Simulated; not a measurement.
# GaN: what a guessed cell relaxes into, part 3 of 4

Aim: relax a trial structure of GaN and see where it ends.

DFT PBE, scalar-relativistic, plane waves, PAW. Earlier steps stand in the parts before.

## (5) Another rough relaxation

The end of the coarse run is made exact in the group found at a tolerance of 0.06 Å and reduced to its primitive cell.

input.yaml reads:

```yaml
crystal:
  lattice:
    - [3.6699481746, 0.0, 0.0]
    - [0.0, 3.6699481746, 0.0]
    - [0.0, 0.0, 6.5170069556]
  atoms:
    - { symbol: Ga, position: [0.5, 0.5, 0.0917965212] }
    - { symbol: Ga, position: [0.0, 0.0, 0.5635890741] }
    - { symbol: Ga, position: [0.5, 0.5, 0.6952745799] }
    - { symbol: "N", position: [0.0, 0.0, 0.259097764] }
    - { symbol: "N", position: [0.0, 0.5, 0.1925447654] }
    - { symbol: "N", position: [0.5, 0.0, 0.1925447654] }
basis:
  ecutwfc: 420
kpoints:
  mp_grid: { grid: [6, 6, 4] }
hamiltonian:
  xc: pbe
scf:
  occupations: { method: gaussian, width: 0.1 }
  lower_state_search: "off"
output:
  forces: true
  stress: true
  eigenvalues: true
relax:
  adjacent_minimum: "off"
  f_tol: 0.04
  max_steps: 70
  cell: { stress_tol: 0.4 }
```

Launch:

```bash
> dft run input.yaml --threads 1 --pin off --max-ram 2560MiB --backend cpu --events-out ev --progress --plain --runs-dir out
```

The program printed:

```text
Warning: RAYON_NUM_THREADS=1 ignored (pool sized by the plan → 1); use --threads N
Engine: dft, aarch64-unknown-linux-gnu
Pseudopotentials: kind: paw
Pseudopotential: Ga, paw, valence charge 13, recommended cutoff 420 eV (normal), Ga.paw
Pseudopotential: N, paw, valence charge 5, recommended cutoff 420 eV (normal), N.paw
Functional definition: PBE
  parameter kappa = 0.804
  parameter beta = 0.06672455060314922
  exchange = pbe_x(kappa = kappa, mu = beta*pi^2/3)
  correlation = pbe_c(beta = beta)
Crystal: 6 atoms, lattice volume = 87.774 Å³
Basis set: ecut = 420 eV, 1749 PW (Γ), exchange–correlation on 50×50×90 points (8 copies of the dense FFT grid, shifted against one another)
Bands: 33, of which v1, the nominal top of the filled ones, is band 27 counted from 1 (26 counted from 0)
Symmetry: 8 space group operations
Space group: P4mm (ITA 99), of the structure as read, at distance tolerance 4.4e-5 Å
k-points: 30 of 144 (time reversal used)
Non-local potential: Ga, projectors of the file, l = 0: 2, l = 1: 2, l = 2: 3, l = 3: 1
Non-local potential: N, projectors of the file, l = 0: 2, l = 1: 2, l = 2: 1
PAW form: soft (Blöchl's): semilocal exchange-correlation on the pseudo side does not see the compensation charge
PAW one-centre angular grid: Ga, 590 points (default); XC on 64 Gauss nodes
PAW one-centre angular grid: N, 110 points (default); XC on 64 Gauss nodes
Initial density: superposition of atomic densities (neutral atoms: chi_scale 0, normalization atom), corrected by the library's trained network
Initial wavefunctions: pseudopotential atomic-orbital guess
Functional: x = pbe(κ = 0.804, μ = 0.2195149727645171), c = pbe(β = 0.06672455060314922)
SCF iter   1: F=—  HF=-12493.951713 eV  |F-HF|=—  |Δ(HF+E_count)|=         —  Δρ=1.44e-2  dr2=3.34e-1  ethr=1.77e-3  ⟨swp⟩=5.7  Hψ=3638  notcnv=0
preconditioner: auto → LDOS  [metal: Δε(μ)=0.054 eV  Ē_g=13.884 eV  σ=0.100 eV  W_gap=0.29  n_scr=20 (ndim 8)  ℏωp=29.1 eV  f_vac=0.045  D(μ)=2.69/eV (n_scr^D=16)  β→1.0]
SCF iter   2: F=—  HF=-12493.919066 eV  |F-HF|=—  |Δ(HF+E_count)|=   3.26e-2  Δρ=6.19e-3  dr2=4.58e-2  ethr=6.18e-4  ⟨swp⟩=2.0  Hψ=1368  notcnv=0  defer=32
SCF iter   3: F=—  HF=-12493.916082 eV  |F-HF|=—  |Δ(HF+E_count)|=   2.98e-3  Δρ=1.46e-3  dr2=2.36e-3  ethr=8.49e-5  ⟨swp⟩=2.1  Hψ=1250  notcnv=0  defer=32
SCF iter   4: F=—  HF=-12493.915523 eV  |F-HF|=—  |Δ(HF+E_count)|=   5.59e-4  Δρ=3.66e-4  dr2=1.06e-4  ethr=4.37e-6  ⟨swp⟩=2.0  Hψ=1667  notcnv=0  defer=32
SCF iter   5: F=—  HF=-12493.915480 eV  |F-HF|=—  |Δ(HF+E_count)|=   4.28e-5  Δρ=1.43e-4  dr2=1.77e-5  ethr=1.96e-7  ⟨swp⟩=2.0  Hψ=1734  notcnv=0  defer=32
SCF iter   6: F=—  HF=-12493.915459 eV  |F-HF|=—  |Δ(HF+E_count)|=   2.04e-5  Δρ=6.00e-5  dr2=2.12e-6  ethr=3.28e-8  ⟨swp⟩=2.0  Hψ=1166  notcnv=0  defer=32
SCF iter   7: F=—  HF=-12493.915460 eV  |F-HF|=—  |Δ(HF+E_count)|=   1.77e-7  Δρ=1.91e-5  dr2=3.01e-7  ethr=3.94e-9  ⟨swp⟩=2.4  Hψ=1686  notcnv=0  defer=32
SCF iter   8: F=-12493.915459 eV  HF=-12493.915459 eV  |F-HF|=2.32e-8  |Δ(HF+E_count)|=   7.86e-8  Δρ=5.57e-6  dr2=1.84e-8  ethr=1.85e-10  ⟨swp⟩=7.5  Hψ=4024  notcnv=0
SCF 1 converged in 8 iterations: F = -12493.915459 eV  dr2 = 1.84e-8
relax step   1: F+E_penalty+E_count = -12493.91545948 eV  Δ(F+E_penalty+E_count) = +0.000e0 eV  max|allowed force component| = 4.127e-1 eV/Å  Δτ_max = 0.0000 Å  P = +0.798 GPa  Ω = 87.774 Å³  (8 SCF iters, dr2 threshold 1.00e-7 eV, accepted)
Crystal: 6 atoms, lattice volume = 89.241 Å³
Initial density: handed on by an earlier stage of this run
Initial wavefunctions: those handed on with the density
iter 1 solved again at ethr=3.09e-4 eV; its pass at ethr=3.10e-3 eV (dr2=1.67e-1 eV) is discarded
SCF iter   1: F=—  HF=-12493.963776 eV  |F-HF|=—  |Δ(HF+E_count)|=         —  Δρ=9.49e-3  dr2=1.69e-1  ethr=3.09e-4  ⟨swp⟩=1.0  Hψ=4633  notcnv=0
preconditioner: auto → LDOS  [metal: Δε(μ)=0.015 eV  Ē_g=13.877 eV  σ=0.100 eV  W_gap=0.09  n_scr=20 (ndim 8)  ℏωp=28.9 eV  f_vac=0.047  D(μ)=3.50/eV (n_scr^D=36)  β→1.0]
SCF iter   2: F=—  HF=-12493.949196 eV  |F-HF|=—  |Δ(HF+E_count)|=   1.46e-2  Δρ=3.27e-3  dr2=8.66e-3  ethr=3.09e-4  ⟨swp⟩=2.5  Hψ=1515  notcnv=0
SCF iter   3: F=—  HF=-12493.947904 eV  |F-HF|=—  |Δ(HF+E_count)|=   1.29e-3  Δρ=1.28e-3  dr2=1.82e-3  ethr=1.60e-5  ⟨swp⟩=2.0  Hψ=1851  notcnv=0
SCF iter   4: F=—  HF=-12493.947183 eV  |F-HF|=—  |Δ(HF+E_count)|=   7.21e-4  Δρ=4.22e-4  dr2=2.57e-4  ethr=3.37e-6  ⟨swp⟩=2.0  Hψ=1756  notcnv=0
SCF iter   5: F=—  HF=-12493.947109 eV  |F-HF|=—  |Δ(HF+E_count)|=   7.46e-5  Δρ=1.52e-4  dr2=2.31e-5  ethr=4.76e-7  ⟨swp⟩=2.1  Hψ=1546  notcnv=0
SCF iter   6: F=—  HF=-12493.947110 eV  |F-HF|=—  |Δ(HF+E_count)|=   1.51e-6  Δρ=5.23e-5  dr2=2.44e-6  ethr=4.28e-8  ⟨swp⟩=2.0  Hψ=1664  notcnv=0
SCF iter   7: F=-12493.947109 eV  HF=-12493.947110 eV  |F-HF|=3.75e-7  |Δ(HF+E_count)|=   2.89e-7  Δρ=2.12e-5  dr2=3.77e-7  ethr=1.11e-9  ⟨swp⟩=6.3  Hψ=4342  notcnv=0
SCF 2 converged in 7 iterations: F = -12493.947109 eV  dr2 = 3.77e-7
relax step   2: F+E_penalty+E_count = -12493.94710948 eV  Δ(F+E_penalty+E_count) = -3.165e-2 eV  max|allowed force component| = 2.751e-1 eV/Å  Δτ_max = 0.0665 Å  P = +0.078 GPa  Ω = 89.241 Å³  energy of the carried Pulay correction = -3.123e-3 eV  (7 SCF iters, dr2 threshold 6.00e-7 eV, accepted)
Crystal: 6 atoms, lattice volume = 89.656 Å³
Basis set: ecut = 420 eV, 1751 PW (Γ), exchange–correlation on 50×50×90 points (8 copies of the dense FFT grid, shifted against one another)
iter 1 solved again at ethr=1.01e-4 eV; its pass at ethr=3.10e-3 eV (dr2=5.46e-2 eV) is discarded
SCF iter   1: F=—  HF=-12493.958452 eV  |F-HF|=—  |Δ(HF+E_count)|=         —  Δρ=5.56e-3  dr2=5.53e-2  ethr=1.01e-4  ⟨swp⟩=1.0  Hψ=3839  notcnv=0
preconditioner: auto → LDOS  [metal: Δε(μ)=0.022 eV  Ē_g=13.880 eV  σ=0.100 eV  W_gap=0.12  n_scr=20 (ndim 8)  ℏωp=28.8 eV  f_vac=0.047  D(μ)=3.50/eV (n_scr^D=36)  β→1.0]
SCF iter   2: F=—  HF=-12493.953342 eV  |F-HF|=—  |Δ(HF+E_count)|=   5.11e-3  Δρ=1.81e-3  dr2=2.57e-3  ethr=1.01e-4  ⟨swp⟩=2.2  Hψ=1294  notcnv=0
SCF iter   3: F=—  HF=-12493.952977 eV  |F-HF|=—  |Δ(HF+E_count)|=   3.66e-4  Δρ=6.75e-4  dr2=5.01e-4  ethr=4.75e-6  ⟨swp⟩=2.0  Hψ=1771  notcnv=0
SCF iter   4: F=—  HF=-12493.952737 eV  |F-HF|=—  |Δ(HF+E_count)|=   2.39e-4  Δρ=2.47e-4  dr2=7.27e-5  ethr=9.27e-7  ⟨swp⟩=2.0  Hψ=1770  notcnv=0
SCF iter   5: F=—  HF=-12493.952720 eV  |F-HF|=—  |Δ(HF+E_count)|=   1.76e-5  Δρ=7.53e-5  dr2=6.18e-6  ethr=1.35e-7  ⟨swp⟩=2.1  Hψ=1560  notcnv=0
SCF iter   6: F=—  HF=-12493.952720 eV  |F-HF|=—  |Δ(HF+E_count)|=   6.73e-7  Δρ=2.49e-5  dr2=6.77e-7  ethr=1.14e-8  ⟨swp⟩=2.1  Hψ=1548  notcnv=0
SCF iter   7: F=-12493.952720 eV  HF=-12493.952720 eV  |F-HF|=8.62e-8  |Δ(HF+E_count)|=   4.45e-8  Δρ=9.70e-6  dr2=8.85e-8  ethr=1.11e-9  ⟨swp⟩=5.1  Hψ=4144  notcnv=0
SCF 3 converged in 7 iterations: F = -12493.952720 eV  dr2 = 8.85e-8
relax step   3: F+E_penalty+E_count = -12493.95272020 eV  Δ(F+E_penalty+E_count) = -5.611e-3 eV  max|allowed force component| = 3.311e-2 eV/Å  Δτ_max = 0.0414 Å  P = +0.062 GPa  Ω = 89.656 Å³  energy of the carried Pulay correction = -3.999e-3 eV  (7 SCF iters, dr2 threshold 6.00e-7 eV, accepted)
Initial wavefunctions: pseudopotential atomic-orbital guess (no wavefunctions were taken with the density)
iter 1 solved again at ethr=8.96e-8 eV; its pass at ethr=3.10e-3 eV (dr2=4.84e-5 eV) is discarded
SCF iter   1: F=—  HF=-12493.954251 eV  |F-HF|=—  |Δ(HF+E_count)|=         —  Δρ=4.60e-4  dr2=9.69e-6  ethr=8.96e-8  ⟨swp⟩=3.1  Hψ=6306  notcnv=0
preconditioner: auto → LDOS  [metal: Δε(μ)=0.038 eV  Ē_g=13.886 eV  σ=0.100 eV  W_gap=0.21  n_scr=20 (ndim 8)  ℏωp=28.8 eV  f_vac=0.047  D(μ)=3.38/eV (n_scr^D=36)  β→1.0]
SCF iter   2: F=—  HF=-12493.957299 eV  |F-HF|=—  |Δ(HF+E_count)|=   3.05e-3  Δρ=5.11e-5  dr2=3.91e-6  ethr=1.79e-8  ⟨swp⟩=2.0  Hψ=1803  notcnv=0
SCF iter   3: F=—  HF=-12493.957302 eV  |F-HF|=—  |Δ(HF+E_count)|=   2.79e-6  Δρ=1.64e-5  dr2=2.26e-7  ethr=7.23e-9  ⟨swp⟩=2.5  Hψ=1754  notcnv=0
SCF iter   4: F=—  HF=-12493.957303 eV  |F-HF|=—  |Δ(HF+E_count)|=   1.52e-6  Δρ=1.31e-5  dr2=1.07e-7  ethr=4.19e-10  ⟨swp⟩=2.0  Hψ=1780  notcnv=0
SCF iter   5: F=-12493.957303 eV  HF=-12493.957303 eV  |F-HF|=8.44e-9  |Δ(HF+E_count)|=   6.07e-8  Δρ=2.51e-6  dr2=3.52e-9  ethr=7.11e-12  ⟨swp⟩=3.4  Hψ=4531  notcnv=0
SCF 4 converged in 5 iterations: F = -12493.957303 eV  dr2 = 3.52e-9
relax step   4: F+E_penalty+E_count = -12493.95730300 eV  Δ(F+E_penalty+E_count) = -4.583e-3 eV  max|allowed force component| = 3.240e-2 eV/Å  Δτ_max = 0.0000 Å  P = +0.135 GPa  Ω = 89.656 Å³  stress off target by 1.37e-1 GPa  SCF on the basis re-selected at this cell (its energy is not comparable with the rows above)  (5 SCF iters)
basis re-selected at this cell: Δ(F+E_penalty+E_count) = -4.583e-3 eV, ΔP = +0.072 GPa vs the last step (what re-selecting the basis moved, of the pressure what is left beyond the Pulay correction that the steps carried, after the strain that the cell walked since its last selection, with what the two solves' SCF thresholds leave and, on support functions, any second-order correction that the steps lacked; it is no measure of the basis error at this ecutwfc). This SCF's stress stands 1.37e-1 GPa from its target on what of the cell is left free (relax.cell.stress_tol is 4.00e-1 GPa) and its largest allowed force component is 3.24e-2 eV/Å (relax.f_tol is 4.00e-2 eV/Å): within both
SCF converged after 5 iterations
Free energy (F): -12493.957303 eV
Harris-Foulkes:  -12493.957303 eV  (|F-HF|=8.44e-9)
Internal energy: -12493.940401 eV  (E = F + TS)
E sigma→0 (E₀):  -12493.948852 eV
Entropy (-TS):   -0.016902 eV (-2.817 meV/atom)
Fermi energy:    7.260224 eV
--- Per-component energies (eV) ---
  E_band       = -194.247850
  E_kinetic    = 718.609794
  E_local      = -6724.917469  (includes V_loc(G=0)·N_el)
  E_nonlocal   = 1412.744542
  E_hartree    = 3038.287993
  E_xc         = -382.224019
  E_vxc        = -395.733483  (∫ρ·V_xc dr)
  E_paw        = -6341.605843  (= ΣΔE_a)
  E_vpaw       = -1281.529280  (= ΣTr[D̂ρ^β])
  E_aug_tail   = -0.000069  (compensation charges beyond the density's cutoff)
  E_ewald      = -4214.835330
  E_smearing   = -0.016902  (= −TS)
  E_closure    = 0.000000  (closes the sum)
  Σ components = -12493.957303   (vs F -12493.957303, Δ=0.00e0)
--- Forces (eV/Å), atoms counted from 1 ---
  atom   1  Ga     0.00000000     0.00000000    -0.02096036
  atom   2  Ga    -0.00000000    -0.00000000     0.00330459
  atom   3  Ga     0.00000000    -0.00000000    -0.00305520
  atom   4  N      0.00000000     0.00000000     0.03240104
  atom   5  N      0.00000000     0.00000000    -0.00583587
  atom   6  N     -0.00000000    -0.00000000    -0.00583587
  max |Σ_I F_I| component: 1.83e-5 eV/Å
--- Stress (GPa, compression-positive) ---
        0.133375       0.000000       0.000000
        0.000000       0.133375      -0.000000
        0.000000      -0.000000       0.137300
  P = ⅓ Tr σ = 0.1347 GPa (1.347 kbar)
--- Band table (eV; the first three rows and the last of 30) ---
  k-point 0: bands = ["-10.9698", "-7.7318", "-7.6977", "-7.6518", "-7.5981", "-7.5453", "-7.5453", "-7.5436", "-7.4142", "-7.3981", "-7.3981", "-7.3384", "-6.7274", "-6.7274", "-6.6960", "-6.5064", "-3.6287", "-3.4733", "-1.2763", "0.2645", "0.2645", "1.8615", "5.2884", "5.2884", "5.4780", "6.5884", "7.0117", "9.1016", "9.1016", "10.2584", "10.8452", "12.3857", "12.3857"]
  k-point 1: bands = ["-10.9678", "-7.7254", "-7.6977", "-7.6596", "-7.5986", "-7.5453", "-7.5453", "-7.5431", "-7.4128", "-7.3976", "-7.3976", "-7.3384", "-6.7281", "-6.7281", "-6.6934", "-6.5064", "-3.6287", "-3.5614", "-1.1795", "0.2679", "0.2679", "2.2014", "4.5767", "5.2843", "5.2843", "6.5815", "7.5280", "9.0265", "9.0265", "10.0370", "11.3284", "12.6048", "12.6048"]
  k-point 2: bands = ["-10.9657", "-7.7171", "-7.6976", "-7.6693", "-7.5991", "-7.5452", "-7.5452", "-7.5425", "-7.4115", "-7.3972", "-7.3972", "-7.3384", "-6.7289", "-6.7289", "-6.6908", "-6.5064", "-3.6419", "-3.6287", "-1.0939", "0.2714", "0.2714", "2.9691", "3.4538", "5.2801", "5.2801", "6.5754", "7.8164", "8.9573", "8.9573", "10.0359", "11.5248", "12.8328", "12.8328"]
  k-point 29: bands = ["-8.6391", "-7.8036", "-7.8036", "-7.6101", "-7.5897", "-7.5596", "-7.5596", "-7.5188", "-7.5129", "-7.4410", "-7.3522", "-7.3522", "-7.0879", "-6.7462", "-6.6941", "-6.2677", "-5.9901", "-5.9901", "-0.9076", "1.8666", "2.8153", "3.6140", "3.6140", "5.6497", "6.0601", "6.0601", "7.6335", "7.8875", "8.0239", "8.6772", "8.6772", "9.8327", "11.8270"]
--- Relaxed structure (3 steps of the walk, 3 accepted, 1 SCFs on fresh bases) ---
  F+E_penalty+E_count = -12493.95730300 eV   max|allowed force component| = 3.240e-2 eV/Å   (the final SCF, on the basis selected at the relaxed cell)
  cell:  # Å, volume = 89.6564 Å³
    - [3.690492061598315, 0.0, -1.3518546325955657e-33]
    - [0.0, 3.690492061598315, 0.0]
    - [-2.400591404685332e-33, 0.0, 6.582834892680018]
  atoms:
    - { symbol: Ga, position: [0.49999999999999994, 0.49999999999999994, 0.09818217402611672] }
    - { symbol: Ga, position: [3.4548277516020325e-34, 0.0, 0.54703449652687] }
    - { symbol: Ga, position: [0.49999999999999994, 0.49999999999999994, 0.7035485662199111] }
    - { symbol: N, position: [-2.4621114229771445e-33, 0.0, 0.2510752969872238] }
    - { symbol: N, position: [-2.567068215430877e-33, 0.49999999999999994, 0.19750346811993905] }
    - { symbol: N, position: [0.49999999999999994, 0.0, 0.19750346811993905] }
```

It took 67 s on 1 thread of Arm Neoverse N1, shared host; peak memory 0.4 GiB.

Relaxation path:

```
step  energy from step 1 (eV/cell)  largest force component (eV/Å)  pressure (GPa)  volume (Å³)
   1                        0.0000                          0.4127            0.80        87.77
   2                       -0.0317                          0.2751            0.08        89.24
   3                       -0.0373                          0.0331            0.06        89.66
   4                       -0.0418                          0.0324            0.13        89.66
```

Step 1 is the start. Step 4 repeats the geometry before it on a plane-wave basis chosen anew for that cell, so its energy need not be comparable with the rows above.

|  | before | after | change |
| --- | --- | --- | --- |
| a (Å) | 3.670 | 3.690 | +0.6 % |
| b (Å) | 3.670 | 3.690 | +0.6 % |
| c (Å) | 6.517 | 6.583 | +1.0 % |
| volume (Å³/atom) | 14.63 | 14.94 | +2.1 % |
| shortest distance (Å) | 1.886 | 1.879 | -0.4 % |
| space group (0.01 Å) | P4mm | P4mm | same |

Forces and stress were held to the start's 8 operations: a distortion of lower symmetry was not tested.

## (6) Spin check on a coarse mesh

input.yaml reads:

```yaml
crystal:
  lattice:
    - [3.6904920616, 0.0, 0.0]
    - [0.0, 3.6904920616, 0.0]
    - [0.0, 0.0, 6.5828348927]
  atoms:
    - { symbol: Ga, position: [0.5, 0.5, 0.098182174] }
    - { symbol: Ga, position: [0.0, 0.0, 0.5470344965] }
    - { symbol: Ga, position: [0.5, 0.5, 0.7035485662] }
    - { symbol: "N", position: [0.0, 0.0, 0.251075297], spin: 1.0 }
    - { symbol: "N", position: [0.0, 0.5, 0.1975034681], spin: 1.0 }
    - { symbol: "N", position: [0.5, 0.0, 0.1975034681], spin: 1.0 }
basis:
  ecutwfc: 420
kpoints:
  mp_grid: { grid: [6, 6, 4] }
hamiltonian:
  xc: pbe
scf:
  occupations: { method: gaussian, width: 0.1 }
  lower_state_search: "off"
output:
  forces: true
  stress: true
  eigenvalues: true
  populations: true
magnetization:
  spin_polarized: true
```

Launch:

```bash
> dft run input.yaml --threads 1 --pin off --max-ram 2560MiB --backend cpu --events-out ev --progress --plain --runs-dir out
```

The program printed, cut to the lines that bear on the results:

```text
[...]
SCF converged after 22 iterations
Magnetization: 0.1330 μB (27.0665 up, 26.9335 down)
Absolute magnetization: 0.1450 μB (∫|ρ↑−ρ↓|, with the PAW one-centre terms)
Spin contamination: 0.0086 ħ² per cell (⟨S²⟩ above its minimum at these occupations)
[...]
        0.000000       0.098453       0.000000
        0.000000       0.000000       0.138840
  P = ⅓ Tr σ = 0.1119 GPa (1.119 kbar)
--- Band table (eV; the first three rows and the last of 60) ---
[...]
--- Löwdin populations: 6 sites ---
  site symbol       q [e]    m [muB]
     0     Ga     12.3822    -0.0051
     1     Ga     12.6951    -0.0009
     2     Ga     12.9576     0.0016
     3      N      5.1361    -0.0020
     4      N      5.3511     0.0693
     5      N      5.3511     0.0693
  spilling = 0.002347 (of n_electrons = 54.000000)
```

It took 84 s on 1 thread of Arm Neoverse N1, shared host; peak memory 0.43 GiB.

Per atom:

```tsv
atom	moment in the atom's sphere (μB)	Löwdin electrons
Ga1	0.00	12.38
Ga2	0.00	12.70
Ga3	0.00	12.96
N4	0.00	5.14
N5	0.05	5.35
N6	0.05	5.35
```

The same cell is solved with trial moments on N. The largest site moment that stays is 0.05 μB and the cell's total 0.13 μB. The workflow keeps spin only above 0.25 μB on a site, so the next run goes without spin.

(Continued in part 4 of 4.)
